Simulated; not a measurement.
# HgO3: a trial structure relaxed

Aim: relax HgO3 from this start, AlF3 type (R-3c, No. 167), and see where it ends.

Computed with an electronic-structure code (DFT PBE, scalar-relativistic, plane waves, PAW, unless a step's input says otherwise).

**1. Starting point**

The structure is trigonal, space group R-3c (No. 167). Conventional cell: a = 5.231 Å, b = 5.231 Å, c = 13.205 Å, α = 90.00°, β = 90.00°, γ = 120.00°. Hg (site symmetry -3) has 6 O at 1.91 Å as nearest neighbours. O (site symmetry 2) is surrounded by 2 Hg at 1.91 Å.

Structure file:

```xyz
8
Lattice="2.6156 1.5101 4.4018 -2.6156 1.5101 4.4018 0.0000 -3.0202 4.4018" Properties=species:S:1:pos:R:3 pbc="T T T"
Hg    0.0000    0.0000    6.6027
Hg    0.0000    0.0000    0.0000
O    -0.3793   -1.5101    5.5022
O     1.4974    0.4266    5.5022
O    -1.1182    1.0835    5.5022
O     0.3793    1.5101    7.7031
O    -1.4974   -0.4266    7.7031
O     1.1182   -1.0835    7.7031
```

This is candidate A: AlF3 type (R-3c, No. 167).

**2. A first look at the start (candidate A)**

input.yaml

```yaml
crystal:
  lattice:
    - [2.6156109016, 1.5101236581, 4.4017692936]
    - [-2.6156109016, 1.5101236581, 4.4017692936]
    - [0.0, -3.0202473162, 4.4017692936]
  atoms:
    - { symbol: Hg, position: [0.5, 0.5, 0.5] }
    - { symbol: Hg, position: [0.0, 0.0, 0.0] }
    - { symbol: O, position: [0.1775, 0.3225, 0.75] }
    - { symbol: O, position: [0.75, 0.1775, 0.3225] }
    - { symbol: O, position: [0.3225, 0.75, 0.1775] }
    - { symbol: O, position: [0.8225, 0.6775, 0.25] }
    - { symbol: O, position: [0.25, 0.8225, 0.6775] }
    - { symbol: O, position: [0.6775, 0.25, 0.8225] }
basis:
  ecutwfc: 420
kpoints:
  mp_grid: { grid: [6, 6, 6] }
hamiltonian:
  xc: pbe
scf:
  occupations: { method: gaussian, width: 0.1 }
  lower_state_search: "off"
output:
  forces: true
  stress: true
  eigenvalues: true
```

Launch:

```sh
dft run input.yaml --threads 1 --pin off --max-ram 2560MiB --backend cpu --events-out ev --progress --plain --runs-dir out
```

The log of the run, cut to the lines that bear on the results:

```text
[...]
SCF converged after 7 iterations
Free energy (F): -31005.076854 eV
[...]
E sigma→0 (E₀):  -31005.049321 eV
Entropy (-TS):   -0.055066 eV (-6.883 meV/atom)
Fermi energy:    6.898756 eV
[...]
--- Forces (eV/Å), atoms counted from 1 ---
  atom   1  Hg     0.00000000     0.00000000     0.00000000
  atom   2  Hg     0.00000000     0.00000000    -0.00000000
  atom   3  O     -1.90540060    -0.00000000    -0.00000000
  atom   4  O      0.95270030    -1.65012533     0.00000000
  atom   5  O      0.95270030     1.65012533    -0.00000000
  atom   6  O      1.90540060     0.00000000     0.00000000
  atom   7  O     -0.95270030     1.65012533    -0.00000000
  atom   8  O     -0.95270030    -1.65012533     0.00000000
[...]
--- Stress (GPa, compression-positive) ---
       33.514146      -0.000000      -0.000000
       -0.000000      33.514146      -0.000000
       -0.000000      -0.000000      30.864532
  P = ⅓ Tr σ = 32.6309 GPa (326.309 kbar)
--- Band table (eV; the first three rows and the last of 32) ---
[...]
```

Wall time 9.5 s (1 thread of Arm Neoverse V1, shared host); peak memory 0.4 GiB.

From the probe: pressure 32.6 GPa, largest force 1.91 eV/Å, gap on this mesh none (metal). Stress or forces are large, so a loose relaxation on a coarse mesh comes first.

[end of part 1 of 4]
